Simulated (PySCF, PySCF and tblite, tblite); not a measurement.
# C5H10O2S: telling isomers apart by computed NMR, part 3 of 4

PySCF and tblite. Atoms count from 0. Earlier steps stand in the parts before.

## 11. Shieldings, isomer B, conformer 1: PBE0/pcSseg-1

The job: settings as JSON, then the geometry in Å.

```
{"job": {"xc": "PBE0", "basis": "pcSseg-1", "kind": "nmr", "pop": false}, "charge": 0, "multiplicity": 1}
O      1.090831    -2.499053     0.868209
S      0.316598    -1.295425     1.226584
C     -1.012568    -1.203427    -0.049203
C     -1.593341     0.194546    -0.106300
C     -0.572786     1.189589    -0.651469
C      0.631524     1.335003     0.274381
C      1.398010     0.036557     0.446993
O      1.861180    -0.496024    -0.738556
H     -0.558285    -1.497265    -0.995109
H     -1.755450    -1.946390     0.238236
H     -1.910569     0.498311     0.894741
H     -2.476447     0.191567    -0.749740
H     -1.043642     2.166222    -0.774361
H     -0.225034     0.855197    -1.630382
H      0.308956     1.670860     1.262492
H      1.313451     2.083210    -0.135519
H      2.217018     0.171962     1.173337
H      2.001794    -1.449124    -0.565991
```

The program printed:

```text
coarse grid: 15432 points
cycle   1  E = -744.2934171716  dE =  1.400e+00  |g| = 1.025e+00  |ddm| = 3.919e+00
cycle   2  E = -743.6161542024  dE =  6.773e-01  |g| = 2.103e+00  |ddm| = 3.399e+00
cycle   3  E = -744.4708384092  dE = -8.547e-01  |g| = 3.089e-01  |ddm| = 2.841e+00
cycle   4  E = -744.4890596655  dE = -1.822e-02  |g| = 1.240e-01  |ddm| = 4.178e-01
cycle   5  E = -744.4919986145  dE = -2.939e-03  |g| = 2.722e-02  |ddm| = 1.419e-01
cycle   6  E = -744.4921525178  dE = -1.539e-04  |g| = 8.621e-03  |ddm| = 3.618e-02
cycle   7  E = -744.4921678778  dE = -1.536e-05  |g| = 1.634e-03  |ddm| = 8.009e-03
cycle   8  E = -744.4921684841  dE = -6.063e-07  |g| = 4.742e-04  |ddm| = 2.735e-03
final grid: 143928 points
cycle   9  E = -744.5637562173  dE = -4.352e-05  |g| = 1.270e-02  |ddm| = 3.556e-02
cycle  10  E = -744.5636920650  dE =  6.415e-05  |g| = 2.159e-02  |ddm| = 3.277e-02
cycle  11  E = -744.5637897037  dE = -9.764e-05  |g| = 2.988e-03  |ddm| = 2.346e-02
cycle  12  E = -744.5637914074  dE = -1.704e-06  |g| = 3.844e-04  |ddm| = 2.821e-03
cycle  13  E = -744.5637914345  dE = -2.717e-08  |g| = 1.121e-04  |ddm| = 4.665e-04
cycle  14  E = -744.5637914366  dE = -2.084e-09  |g| = 4.855e-05  |ddm| = 1.335e-04
cycle  15  E = -744.5637914371  dE = -5.030e-10  |g| = 9.302e-06  |ddm| = 5.842e-05
converged SCF energy = -744.5637914371

GIAO shielding tensors (ppm)
atom      isotropic    diamagn.    paramagn.     s11        s22        s33       span
  0 O      296.451     397.504    -101.053    123.513    312.653    453.188    329.675
  1 S      198.541    1053.031    -854.491     51.399    142.071    402.153    350.754
  2 C      133.065     252.293    -119.227     96.291    133.410    169.495     73.204
  3 C      162.264     248.394     -86.130    153.358    157.330    176.103     22.745
  4 C      164.842     246.415     -81.572    154.709    162.943    176.875     22.165
  5 C      153.655     247.436     -93.781    145.887    152.121    162.957     17.069
  6 C      101.129     249.075    -147.946     92.153     97.067    114.168     22.015
  7 O      317.671     393.137     -75.466    251.413    332.070    369.530    118.117
  8 H       29.110      31.258      -2.147     26.843     28.322     32.166      5.323
  9 H       28.802      29.959      -1.157     24.675     27.807     33.923      9.248
 10 H       30.631      30.106       0.526     26.804     28.767     36.324      9.520
 11 H       29.918      29.015       0.904     24.206     27.701     37.848     13.642
 12 H       30.415      29.321       1.093     25.053     28.175     38.016     12.963
 13 H       29.742      30.129      -0.387     26.062     28.503     34.662      8.600
 14 H       30.279      30.193       0.086     26.948     27.967     35.923      8.974
 15 H       29.191      28.795       0.396     24.388     26.935     36.251     11.863
 16 H       27.180      30.415      -3.235     22.722     25.329     33.488     10.766
 17 H       26.623      32.281      -5.658     13.632     26.413     39.824     26.192
```

Run time: 51 s. Hardware: 1 thread of Arm Neoverse N1, shared host; peak memory 0.91 GiB.

This run: HOMO -6.90 eV, LUMO 0.60 eV; dipole 3.65 D.

## 12. Shieldings, isomer B, conformer 2: PBE0/pcSseg-1

The job: settings as JSON, then the geometry in Å.

```
{"job": {"xc": "PBE0", "basis": "pcSseg-1", "kind": "nmr", "pop": false}, "charge": 0, "multiplicity": 1}
O      1.318749     1.465171     1.223510
S      1.149280     1.391379    -0.234356
C     -0.668657     1.500231    -0.572112
C     -1.440688     0.575940     0.345370
C     -1.125004    -0.890142     0.063523
C      0.341330    -1.200886     0.345489
C      1.283690    -0.450967    -0.580833
O      2.621320    -0.782615    -0.388133
H     -0.944259     2.541253    -0.408934
H     -0.795065     1.252271    -1.624006
H     -2.512113     0.755316     0.229427
H     -1.167206     0.815111     1.376263
H     -1.360657    -1.126938    -0.977529
H     -1.749202    -1.521239     0.698528
H      0.532315    -2.271972     0.242780
H      0.584085    -0.909017     1.372290
H      1.061222    -0.607953    -1.637279
H      2.862101    -0.528628     0.514345
```

The program printed:

```text
coarse grid: 15432 points
cycle   1  E = -744.2815064838  dE =  1.396e+00  |g| = 1.040e+00  |ddm| = 3.915e+00
cycle   2  E = -743.5129918313  dE =  7.685e-01  |g| = 2.201e+00  |ddm| = 3.715e+00
cycle   3  E = -744.4640973524  dE = -9.511e-01  |g| = 3.284e-01  |ddm| = 3.162e+00
cycle   4  E = -744.4849786099  dE = -2.088e-02  |g| = 1.217e-01  |ddm| = 4.316e-01
cycle   5  E = -744.4876931021  dE = -2.714e-03  |g| = 2.260e-02  |ddm| = 1.220e-01
cycle   6  E = -744.4877924207  dE = -9.932e-05  |g| = 8.220e-03  |ddm| = 2.690e-02
cycle   7  E = -744.4878065666  dE = -1.415e-05  |g| = 1.775e-03  |ddm| = 8.510e-03
cycle   8  E = -744.4878072636  dE = -6.970e-07  |g| = 4.881e-04  |ddm| = 2.776e-03
final grid: 143928 points
cycle   9  E = -744.5595497797  dE = -3.983e-05  |g| = 1.242e-02  |ddm| = 3.444e-02
cycle  10  E = -744.5594893378  dE =  6.044e-05  |g| = 2.101e-02  |ddm| = 3.113e-02
cycle  11  E = -744.5595816523  dE = -9.231e-05  |g| = 2.774e-03  |ddm| = 2.214e-02
cycle  12  E = -744.5595831245  dE = -1.472e-06  |g| = 4.357e-04  |ddm| = 2.822e-03
cycle  13  E = -744.5595831596  dE = -3.511e-08  |g| = 1.323e-04  |ddm| = 5.103e-04
cycle  14  E = -744.5595831625  dE = -2.891e-09  |g| = 4.922e-05  |ddm| = 1.492e-04
cycle  15  E = -744.5595831630  dE = -5.034e-10  |g| = 6.887e-06  |ddm| = 5.569e-05
converged SCF energy = -744.5595831630

GIAO shielding tensors (ppm)
atom      isotropic    diamagn.    paramagn.     s11        s22        s33       span
  0 O      328.103     399.535     -71.432    127.526    343.363    513.418    385.892
  1 S      208.085    1052.702    -844.617     55.755    142.098    426.401    370.646
  2 C      133.132     254.759    -121.627    115.645    127.870    155.880     40.235
  3 C      169.820     247.922     -78.102    155.379    164.401    189.679     34.300
  4 C      158.000     247.725     -89.725    153.502    155.274    165.225     11.723
  5 C      158.561     248.276     -89.715    136.622    150.521    188.539     51.917
  6 C       95.043     250.382    -155.339     80.530     98.837    105.763     25.233
  7 O      274.122     388.375    -114.253    226.554    266.604    329.209    102.655
  8 H       28.890      30.050      -1.160     24.260     27.171     35.239     10.979
  9 H       29.856      31.660      -1.804     26.796     27.844     34.927      8.132
 10 H       30.210      29.525       0.685     24.518     27.791     38.321     13.802
 11 H       29.359      30.612      -1.253     25.648     28.318     34.110      8.462
 12 H       30.527      31.135      -0.608     26.621     28.688     36.271      9.650
 13 H       29.923      29.905       0.019     24.610     27.805     37.356     12.746
 14 H       29.932      30.128      -0.196     24.459     28.630     36.707     12.247
 15 H       29.169      31.345      -2.176     26.769     28.710     32.028      5.259
 16 H       27.730      31.278      -3.548     23.791     28.844     30.555      6.764
 17 H       29.263      31.972      -2.709     20.736     28.339     38.715     17.979
```

Run time: 51 s. Hardware: 1 thread of Arm Neoverse N1, shared host; peak memory 0.89 GiB.

In short: HOMO -6.63 eV, LUMO 0.82 eV; dipole 3.34 D.

## 13. Shieldings, isomer B, conformer 3: PBE0/pcSseg-1

The job: settings as JSON, then the geometry in Å.

```
{"job": {"xc": "PBE0", "basis": "pcSseg-1", "kind": "nmr", "pop": false}, "charge": 0, "multiplicity": 1}
O      1.649114    -2.281604    -0.314293
S      0.752658    -1.364898     0.416891
C     -0.759745    -1.231280    -0.624081
C     -1.670317    -0.164843    -0.035939
C     -0.863856     0.993315     0.562409
C      0.344021     1.339930    -0.305321
C      1.453613     0.303667    -0.156563
O      2.104781     0.040451    -1.338160
H     -0.412634    -0.987143    -1.627022
H     -1.227621    -2.213407    -0.644490
H     -2.299266    -0.601123     0.741750
H     -2.329384     0.212706    -0.821030
H     -0.513612     0.724262     1.561541
H     -1.509421     1.866540     0.662951
H      0.735805     2.320516    -0.031457
H      0.052649     1.386898    -1.356031
H      2.157700     0.583055     0.643630
H      2.326758    -0.920726    -1.320061
```

The program printed:

```text
coarse grid: 15432 points
cycle   1  E = -744.2911795959  dE =  1.408e+00  |g| = 1.011e+00  |ddm| = 3.942e+00
cycle   2  E = -743.6480769808  dE =  6.431e-01  |g| = 2.063e+00  |ddm| = 3.241e+00
cycle   3  E = -744.4630686961  dE = -8.150e-01  |g| = 3.018e-01  |ddm| = 2.694e+00
cycle   4  E = -744.4807591840  dE = -1.769e-02  |g| = 1.172e-01  |ddm| = 4.012e-01
cycle   5  E = -744.4833726999  dE = -2.614e-03  |g| = 2.795e-02  |ddm| = 1.293e-01
cycle   6  E = -744.4835330399  dE = -1.603e-04  |g| = 8.643e-03  |ddm| = 3.438e-02
cycle   7  E = -744.4835483801  dE = -1.534e-05  |g| = 1.684e-03  |ddm| = 8.047e-03
cycle   8  E = -744.4835490236  dE = -6.435e-07  |g| = 4.576e-04  |ddm| = 2.711e-03
final grid: 143928 points
cycle   9  E = -744.5547353638  dE = -5.369e-05  |g| = 1.270e-02  |ddm| = 3.715e-02
cycle  10  E = -744.5546693567  dE =  6.601e-05  |g| = 2.183e-02  |ddm| = 3.200e-02
cycle  11  E = -744.5547683226  dE = -9.897e-05  |g| = 2.908e-03  |ddm| = 2.303e-02
cycle  12  E = -744.5547699206  dE = -1.598e-06  |g| = 4.478e-04  |ddm| = 2.819e-03
cycle  13  E = -744.5547699576  dE = -3.705e-08  |g| = 1.281e-04  |ddm| = 4.991e-04
cycle  14  E = -744.5547699603  dE = -2.617e-09  |g| = 5.703e-05  |ddm| = 1.595e-04
cycle  15  E = -744.5547699610  dE = -6.960e-10  |g| = 9.949e-06  |ddm| = 6.637e-05
converged SCF energy = -744.5547699610

GIAO shielding tensors (ppm)
atom      isotropic    diamagn.    paramagn.     s11        s22        s33       span
  0 O      324.789     396.460     -71.672    128.504    361.314    484.548    356.044
  1 S      229.883    1053.196    -823.313     64.828    185.316    439.505    374.677
  2 C      141.176     254.053    -112.877    102.521    141.804    179.203     76.682
  3 C      163.715     246.136     -82.421    154.367    164.670    172.110     17.744
  4 C      168.701     249.018     -80.316    160.108    171.821    174.176     14.068
  5 C      155.033     247.050     -92.017    138.403    154.942    171.754     33.351
  6 C      104.797     250.141    -145.344     91.448    100.644    122.299     30.851
  7 O      314.564     390.671     -76.107    247.243    328.959    367.490    120.247
  8 H       29.077      31.504      -2.428     26.460     28.456     32.314      5.855
  9 H       29.290      30.150      -0.860     25.181     28.153     34.537      9.356
 10 H       29.788      29.300       0.488     24.702     27.880     36.783     12.081
 11 H       29.943      29.200       0.743     25.107     27.461     37.261     12.154
 12 H       30.349      30.642      -0.292     27.356     28.093     35.599      8.243
 13 H       30.340      29.512       0.828     24.745     28.093     38.182     13.437
 14 H       29.150      29.293      -0.143     24.074     27.594     35.781     11.707
 15 H       29.869      30.415      -0.546     26.785     28.499     34.323      7.538
 16 H       27.051      30.619      -3.568     22.821     25.143     33.188     10.366
 17 H       26.376      32.194      -5.818     13.330     26.000     39.797     26.467
```

Wall time 49 s (1 thread of Arm Neoverse N1, shared host); peak memory 0.9 GiB.

In short: HOMO -7.03 eV, LUMO 0.49 eV; dipole 4.08 D.

## 14. The ensemble, isomer B: properties at PBE0/pcSseg-1

The job: settings as JSON, then the geometry in Å.

```
{"job": {"study": "conf", "smiles": "O=[S@@]1CCCC[C@@H]1O", "search": {"seed": 1644, "n_embed": 90, "ff_keep": 18, "window": 2.5, "nmax": 6, "temps": [250, 298.15, 350], "t_ref": 298.15, "order": 0.0005}, "level": {"nmr": {"xc": "PBE0", "basis": "pcSseg-1"}}, "kind": "conf"}, "charge": 0, "multiplicity": 1}
O      1.090831    -2.499053     0.868209
S      0.316598    -1.295425     1.226584
C     -1.012568    -1.203427    -0.049203
C     -1.593341     0.194546    -0.106300
C     -0.572786     1.189589    -0.651469
C      0.631524     1.335003     0.274381
C      1.398010     0.036557     0.446993
O      1.861180    -0.496024    -0.738556
H     -0.558285    -1.497265    -0.995109
H     -1.755450    -1.946390     0.238236
H     -1.910569     0.498311     0.894741
H     -2.476447     0.191567    -0.749740
H     -1.043642     2.166222    -0.774361
H     -0.225034     0.855197    -1.630382
H      0.308956     1.670860     1.262492
H      1.313451     2.083210    -0.135519
H      2.217018     0.171962     1.173337
H      2.001794    -1.449124    -0.565991
```

The program printed:

```text
conformer  sym    E(xTB)   E(DFT)   G(298.15 K)  weight  dipole/D
    1     C1      0.000    0.000    0.000   0.9863    3.646
    2     C1      0.420    2.587    2.536   0.0137    3.343
    3     C1      2.086    5.643    5.693   0.0001    4.085

mean shielding (ppm) by class
class atoms           250 K   298.15 K      350 K
  0 O  0            296.633    296.885    297.296
  1 S  1            198.596    198.673    198.801
  2 C  2            133.066    133.067    133.069
  3 C  3            162.307    162.367    162.464
  4 C  4            164.803    164.749    164.662
  5 C  5            153.683    153.722    153.785
  6 C  6            101.094    101.046    100.969
  7 O  7            317.421    317.076    316.518
  8 H  8             29.109     29.107     29.105
  9 H  9             28.808     28.816      28.83
 10 H  10            30.629     30.626      30.62
 11 H  11            29.915     29.911     29.903
 12 H  12            30.415     30.416     30.417
 13 H  13            29.744     29.745     29.747
 14 H  14            30.277     30.274      30.27
 15 H  15            29.191     29.191     29.191
 16 H  16            27.183     27.187     27.194
 17 H  17            26.638     26.659     26.693
```

The search (ETKDG, MMFF94s, GFN2-xTB) embedded 90 structures, kept 5 distinct ones after the force field and 5 after xTB; 3 were carried on (window 2.5 kcal/mol at the search's own energies). Energies: PBE0/pcSseg-1 with D3(BJ).

Conformer by conformer (298 K):

```csv
no.,group,mirror pair,ΔE xTB,ΔE DFT,ΔG,weight (%),μ (D),S1–C6–O7–H17 (°),"A, B, C (GHz)"
1,C1,no,0.00,0.00,0.00,98.6,3.65,-35,"2.58, 1.72, 1.29"
2,C1,no,0.42,2.59,2.54,1.4,3.34,57,"2.32, 1.83, 1.27"
3,C1,no,2.09,5.64,5.69,0.0,4.08,-23,"2.55, 1.75, 1.26"
```

Energies in kcal/mol. ΔG holds xTB vibrations and rotation, symmetry numbers and mirror pairs.

Weights (%) by temperature:

```csv
no.,250 K,298 K,350 K
1,99.4,98.6,97.3
2,0.6,1.4,2.6
3,0.0,0.0,0.0
```

Other ways of weighting, at the same temperature:

```csv
scheme,1,2,3,mean μ (D)
DFT free energy,99,1,0,3.64
"DFT energy, symmetry counted",99,1,0,3.64
DFT energy alone,99,1,0,3.64
"xTB energy, symmetry counted",66,32,2,3.56
xTB free energy,64,34,2,3.55
lowest conformer only,100,0,0,3.65
equal weights,33,33,33,3.69
conformers found from three starts alone,100,0,0,3.65
```

Shifts against references run at the same level (³³S CS2 504, ¹H TMS 31.72, ¹³C TMS 186.9, ¹⁷O H2O 336.1 ppm of shielding), by class of atoms, at 298 K:

```csv
atoms,environment,no. 1,no. 2,no. 3,average
C6,sp3 CH bonded to O and S,85.8,91.9,82.1,85.9
C2,sp3 CH2 bonded to S,53.9,53.8,45.7,53.9
C5,sp3 CH2 in a ring,33.3,28.4,31.9,33.2
C3,sp3 CH2 in a ring,24.7,17.1,23.2,24.6
C4,sp3 CH2 in a ring,22.1,28.9,18.2,22.2
H17,hydrogen on an alcohol oxygen,5.09,2.45,5.34,5.06
H16,hydrogen on an sp3 CH bonded to O and S,4.54,3.99,4.67,4.53
H9,hydrogen on an sp3 CH2 bonded to S,2.91,1.86,2.43,2.90
H8,hydrogen on an sp3 CH2 bonded to S,2.61,2.83,2.64,2.61
H15,hydrogen on an sp3 CH2 in a ring,2.53,2.55,1.85,2.53
H13,hydrogen on an sp3 CH2 in a ring,1.97,1.79,1.38,1.97
H11,hydrogen on an sp3 CH2 in a ring,1.80,2.36,1.77,1.81
H14,hydrogen on an sp3 CH2 in a ring,1.44,1.79,2.57,1.44
H12,hydrogen on an sp3 CH2 in a ring,1.30,1.19,1.37,1.30
H10,hydrogen on an sp3 CH2 in a ring,1.09,1.51,1.93,1.09
O0,S=O oxygen,39.6,8.0,11.3,39.2
O7,alcohol oxygen,18.4,62.0,21.5,19.0
S1,sulfoxide sulfur,305,296,274,305
```

Effective distances for nuclear Overhauser effects, ⟨r⁻⁶⟩^(−1/6) over all pairs of two classes (Å): H10···H11 1.77; H12···H13 1.77; H14···H15 1.77; H8···H9 1.78; H16···H17 2.39; H14···H16 2.43; H11···H12 2.44; H12···H15 2.45.

## 15. Shieldings, isomer B, conformer 1: KT2/pcSseg-1 in chloroform

The job: settings as JSON, then the geometry in Å.

```
{"job": {"xc": "KT2", "basis": "pcSseg-1", "solvent": "chloroform", "grid": 3, "kind": "nmr", "pop": false}, "charge": 0, "multiplicity": 1}
O      1.090831    -2.499053     0.868209
S      0.316598    -1.295425     1.226584
C     -1.012568    -1.203427    -0.049203
C     -1.593341     0.194546    -0.106300
C     -0.572786     1.189589    -0.651469
C      0.631524     1.335003     0.274381
C      1.398010     0.036557     0.446993
O      1.861180    -0.496024    -0.738556
H     -0.558285    -1.497265    -0.995109
H     -1.755450    -1.946390     0.238236
H     -1.910569     0.498311     0.894741
H     -2.476447     0.191567    -0.749740
H     -1.043642     2.166222    -0.774361
H     -0.225034     0.855197    -1.630382
H      0.308956     1.670860     1.262492
H      1.313451     2.083210    -0.135519
H      2.217018     0.171962     1.173337
H      2.001794    -1.449124    -0.565991
```

The program printed:

```text
coarse grid: 15432 points
cycle   1  E = -753.4555549723  dE =  1.244e+00  |g| = 1.188e+00  |ddm| = 3.968e+00
cycle   2  E = -751.7584885923  dE =  1.697e+00  |g| = 2.925e+00  |ddm| = 5.541e+00
cycle   3  E = -753.6494364098  dE = -1.891e+00  |g| = 5.731e-01  |ddm| = 5.167e+00
cycle   4  E = -753.7175758373  dE = -6.814e-02  |g| = 2.371e-01  |ddm| = 8.595e-01
cycle   5  E = -753.7284659668  dE = -1.089e-02  |g| = 6.939e-02  |ddm| = 3.097e-01
cycle   6  E = -753.7294029785  dE = -9.370e-04  |g| = 2.804e-02  |ddm| = 1.049e-01
cycle   7  E = -753.7295664411  dE = -1.635e-04  |g| = 6.288e-03  |ddm| = 2.784e-02
cycle   8  E = -753.7295749072  dE = -8.466e-06  |g| = 2.225e-03  |ddm| = 1.053e-02
final grid: 215720 points
cycle   9  E = -753.8384488525  dE = -2.725e-04  |g| = 2.401e-02  |ddm| = 6.553e-02
cycle  10  E = -753.8382185529  dE =  2.303e-04  |g| = 3.970e-02  |ddm| = 5.412e-02
cycle  11  E = -753.8385577994  dE = -3.392e-04  |g| = 4.640e-03  |ddm| = 3.796e-02
cycle  12  E = -753.8385606459  dE = -2.846e-06  |g| = 2.521e-03  |ddm| = 7.212e-03
cycle  13  E = -753.8385621081  dE = -1.462e-06  |g| = 3.522e-04  |ddm| = 3.200e-03
cycle  14  E = -753.8385621321  dE = -2.395e-08  |g| = 1.353e-04  |ddm| = 4.979e-04
cycle  15  E = -753.8385621355  dE = -3.386e-09  |g| = 2.632e-05  |ddm| = 1.411e-04
cycle  16  E = -753.8385621356  dE = -1.166e-10  |g| = 9.800e-06  |ddm| = 2.897e-05
converged SCF energy = -753.8385621356

GIAO shielding tensors (ppm)
atom      isotropic    diamagn.    paramagn.     s11        s22        s33       span
  0 O      284.160     399.407    -115.247    122.125    302.189    428.164    306.039
  1 S      215.191    1055.859    -840.667     69.625    161.458    414.492    344.868
  2 C      130.468     254.130    -123.662     91.547    131.267    168.589     77.041
  3 C      159.786     250.054     -90.268    150.498    153.474    175.386     24.888
  4 C      162.542     248.339     -85.796    150.942    160.337    176.349     25.407
  5 C      151.079     249.210     -98.131    142.703    148.177    162.357     19.654
  6 C       98.712     251.774    -153.062     90.580     94.720    110.836     20.256
  7 O      309.893     394.203     -84.310    238.527    321.889    369.262    130.734
  8 H       29.037      31.966      -2.929     26.898     28.125     32.087      5.189
  9 H       28.474      29.858      -1.384     24.516     27.660     33.245      8.729
 10 H       30.304      30.324      -0.020     26.498     28.644     35.769      9.270
 11 H       29.608      28.772       0.836     24.011     27.535     37.279     13.268
 12 H       30.175      29.146       1.029     25.047     28.052     37.425     12.378
 13 H       29.667      30.867      -1.201     26.062     28.622     34.317      8.255
 14 H       29.849      30.331      -0.482     26.643     27.669     35.235      8.592
 15 H       28.888      28.789       0.099     24.229     26.765     35.670     11.441
 16 H       26.837      30.567      -3.730     22.368     24.963     33.181     10.814
 17 H       26.631      32.720      -6.090     13.749     26.889     39.254     25.505
```

Run time: 55 s. Hardware: 1 thread of Arm Neoverse N1, shared host; peak memory 0.82 GiB.

This run: HOMO -5.69 eV, LUMO -0.43 eV; dipole 4.16 D.

(Continued in part 4 of 4.)
